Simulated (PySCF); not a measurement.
# One shape, several levels: C9H12 (1,2,3-trimethylbenzene)

Aim: a comparison of 4 runs (B3LYP/def2-SVP, BHLYP/def2-SVP, M06-2X/def2-SVP, PBE0/def2-SVP) of C9H12 (1,2,3-trimethylbenzene). The job is set up through a Python script.

The calculation is run with PySCF 2.14.0.

**1. The structure to begin with**

C9H12: 21 atoms, total charge 0, spin state singlet. SMILES: `Cc1cccc(C)c1C`. The shape is that of a PBE0-D4/def2-TZVP optimisation.

Some bond lengths: C1–C2 1.500 Å, C2–C3 1.390 Å, C3–C4 1.383 Å, C4–C5 1.383 Å, C5–C6 1.390 Å, C6–C7 1.500 Å, C2–C8 1.401 Å, C6–C8 1.401 Å, C8–C9 1.500 Å, C1–H10 1.094 Å, C1–H11 1.091 Å, C1–H12 1.094 Å, C3–H13 1.085 Å, C4–H14 1.084 Å, C5–H15 1.085 Å, C7–H16 1.094 Å. Some angles: C1–C2–C3 119.4°, C1–C2–C8 121.1°, C3–C2–C8 119.5°, C2–C3–C4 120.9°, C3–C4–C5 119.5°, C4–C5–C6 120.9°, C5–C6–C7 119.4°, C5–C6–C8 119.5°, C7–C6–C8 121.1°, C2–C8–C6 119.7°.

**2. A single-point energy at B3LYP/def2-SVP (run 1)**

The input, calc.py:

```python
from pyscf import gto, dft

mol = gto.Mole()
mol.atom = '''
C        2.421400      -0.180760      -0.826770
C        0.946530      -0.414210      -0.688960
C        0.327370      -1.366540      -1.490780
C       -1.029280      -1.614390      -1.381900
C       -1.778220      -0.908780      -0.457250
C       -1.187880       0.049820       0.358720
C       -2.029110       0.786730       1.357740
C        0.183920       0.306610       0.238930
C        0.838240       1.330180       1.118460
H        2.640950       0.833300      -1.175180
H        2.856270      -0.877870      -1.543950
H        2.943280      -0.309620       0.125590
H        0.923460      -1.921170      -2.208060
H       -1.500900      -2.359200      -2.012830
H       -2.841420      -1.102680      -0.360090
H       -2.073610       1.858230       1.139060
H       -1.635330       0.685540       2.372940
H       -3.051250       0.406420       1.355590
H        0.147790       2.127220       1.395070
H        1.199000       0.880430       2.050930
H        1.698780       1.790720       0.632760
'''
mol.spin = 0
mol.verbose = 3
mol.basis = 'def2-svp'
mol.max_memory = 1860
mol.build()

mf = dft.RKS(mol, xc='b3lyp')
mf.conv_tol = 1e-10
mf.grids.level = 5
mf.kernel()
if not mf.converged:
    mf = mf.newton().run(mf.mo_coeff, mf.mo_occ)

e_tot = mf.e_tot
print('Final energy', e_tot)
```

On the command line:

```sh
$ OMP_NUM_THREADS=1 python calc.py
```

The log of the run:

```text
converged SCF energy = -349.945548693167
Final energy -349.9455486931668
```

Run time: 97 s. Hardware: 1 thread of Intel Xeon at 2.70GHz, shared host; peak memory 1.8 GiB.

**3. The energy at BHLYP/def2-SVP (run 2)**

The input, geometry.xyz:

```xyz
21

C      2.421400    -0.180760    -0.826770
C      0.946530    -0.414210    -0.688960
C      0.327370    -1.366540    -1.490780
C     -1.029280    -1.614390    -1.381900
C     -1.778220    -0.908780    -0.457250
C     -1.187880     0.049820     0.358720
C     -2.029110     0.786730     1.357740
C      0.183920     0.306610     0.238930
C      0.838240     1.330180     1.118460
H      2.640950     0.833300    -1.175180
H      2.856270    -0.877870    -1.543950
H      2.943280    -0.309620     0.125590
H      0.923460    -1.921170    -2.208060
H     -1.500900    -2.359200    -2.012830
H     -2.841420    -1.102680    -0.360090
H     -2.073610     1.858230     1.139060
H     -1.635330     0.685540     2.372940
H     -3.051250     0.406420     1.355590
H      0.147790     2.127220     1.395070
H      1.199000     0.880430     2.050930
H      1.698780     1.790720     0.632760
```

The input, run.py:

```python
# 1,2,3-trimethylbenzene
from pyscf import gto, dft

system = gto.Mole()
system.atom = 'geometry.xyz'
system.basis = 'def2-svp'
system.charge = 0
system.max_memory = 1860
system.verbose = 4
system.build()

mf = dft.RKS(system, xc='bhandhlyp')
mf.conv_tol = 1e-10
mf.grids.level = 5
mf.kernel()
if not mf.converged:
    mf = mf.newton().run(mf.mo_coeff, mf.mo_occ)

e_tot = mf.e_tot
print('E(%s) = %.9f' % ('BHLYP', e_tot))
```

On the command line:

```sh
$ OMP_NUM_THREADS=1 python run.py
```

The log of the run:

```text
PySCF version 2.14.0

[... 89 lines left out ...]
converged SCF energy = -349.718624582343
E(BHLYP) = -349.718624582
```

It took 99 s on 1 thread of Intel Xeon at 2.70GHz, shared host; peak memory 1.8 GiB.

**4. The energy at M06-2X/def2-SVP (run 3)**

The input, start.xyz:

```xyz
21
C9H12
C      2.421400    -0.180760    -0.826770
C      0.946530    -0.414210    -0.688960
C      0.327370    -1.366540    -1.490780
C     -1.029280    -1.614390    -1.381900
C     -1.778220    -0.908780    -0.457250
C     -1.187880     0.049820     0.358720
C     -2.029110     0.786730     1.357740
C      0.183920     0.306610     0.238930
C      0.838240     1.330180     1.118460
H      2.640950     0.833300    -1.175180
H      2.856270    -0.877870    -1.543950
H      2.943280    -0.309620     0.125590
H      0.923460    -1.921170    -2.208060
H     -1.500900    -2.359200    -2.012830
H     -2.841420    -1.102680    -0.360090
H     -2.073610     1.858230     1.139060
H     -1.635330     0.685540     2.372940
H     -3.051250     0.406420     1.355590
H      0.147790     2.127220     1.395070
H      1.199000     0.880430     2.050930
H      1.698780     1.790720     0.632760
```

The input, input.py:

```python
# 1,2,3-trimethylbenzene
from pyscf import gto, dft

mol = gto.M(
    atom='start.xyz',
    max_memory=1860,
    verbose=3,
    basis='def2-svp',
)

mf = dft.RKS(mol)
mf.xc = 'm06-2x'
mf.conv_tol = 1e-10
mf.grids.level = 5
mf.kernel()
if not mf.converged:
    mf = mf.newton().run(mf.mo_coeff, mf.mo_occ)

energy = mf.e_tot
print('Final energy', energy)
```

On the command line:

```sh
$ OMP_NUM_THREADS=1 python input.py
```

The log of the run:

```text
converged SCF energy = -349.766907093223
Final energy -349.7669070932232
```

Wall time 3 min (1 thread of Intel Xeon at 2.70GHz, shared host); peak memory 1.9 GiB.

**5. The energy at PBE0/def2-SVP (run 4)**

The input, run.py:

```python
from pyscf import gto, dft

molecule = gto.M(
    atom='''
C    2.421400  -0.180760  -0.826770
C    0.946530  -0.414210  -0.688960
C    0.327370  -1.366540  -1.490780
C   -1.029280  -1.614390  -1.381900
C   -1.778220  -0.908780  -0.457250
C   -1.187880   0.049820   0.358720
C   -2.029110   0.786730   1.357740
C    0.183920   0.306610   0.238930
C    0.838240   1.330180   1.118460
H    2.640950   0.833300  -1.175180
H    2.856270  -0.877870  -1.543950
H    2.943280  -0.309620   0.125590
H    0.923460  -1.921170  -2.208060
H   -1.500900  -2.359200  -2.012830
H   -2.841420  -1.102680  -0.360090
H   -2.073610   1.858230   1.139060
H   -1.635330   0.685540   2.372940
H   -3.051250   0.406420   1.355590
H    0.147790   2.127220   1.395070
H    1.199000   0.880430   2.050930
H    1.698780   1.790720   0.632760
''',
    max_memory=1860,
    basis='def2-svp',
    spin=0,
    verbose=3,
)

myscf = dft.RKS(molecule)
myscf.xc = 'pbe0'
myscf.grids.level = 5
myscf.conv_tol = 1e-10
myscf.kernel()
if not myscf.converged:
    myscf = myscf.newton().run(myscf.mo_coeff, myscf.mo_occ)

energy = myscf.e_tot
print('E(%s) = %.9f' % ('PBE0', energy))
```

On the command line:

```sh
$ OMP_NUM_THREADS=1 python run.py
```

The log of the run:

```text
converged SCF energy = -349.522252308702
E(PBE0) = -349.522252309
```

It took 97 s on 1 thread of Intel Xeon at 2.70GHz, shared host; peak memory 1.8 GiB.

**6. The series**

```csv
run,level,energy (Eh),dipole moment (D),HOMO energy (eV),LUMO energy (eV),wall time
1,B3LYP/def2-SVP,-349.945549,0.75,-6.38,0.02,97 s
2,BHLYP/def2-SVP,-349.718625,0.73,-7.43,1.24,99 s
3,M06-2X/def2-SVP,-349.766907,0.76,-7.72,0.98,3 min
4,PBE0/def2-SVP,-349.522252,0.80,-6.64,0.17,97 s
```

**7. What came out**

| quantity | value |
| --- | --- |
| run 4: total energy | -349.52225 Eh |
| run 4: dipole moment | 0.80 D |
| run 4: HOMO energy | -6.64 eV |
| run 4: LUMO energy | 0.17 eV |
| run 4: HOMO–LUMO gap | 6.81 eV |

In words: The dipole moment (its size) runs from 0.73 D (BHLYP/def2-SVP) to 0.80 D (PBE0/def2-SVP). The HOMO–LUMO gap runs from 6.41 eV (B3LYP/def2-SVP) to 8.70 eV (M06-2X/def2-SVP). Totals of different functionals can't be ranked against each other. All runs together took 7.9 min, the longest 3 min.
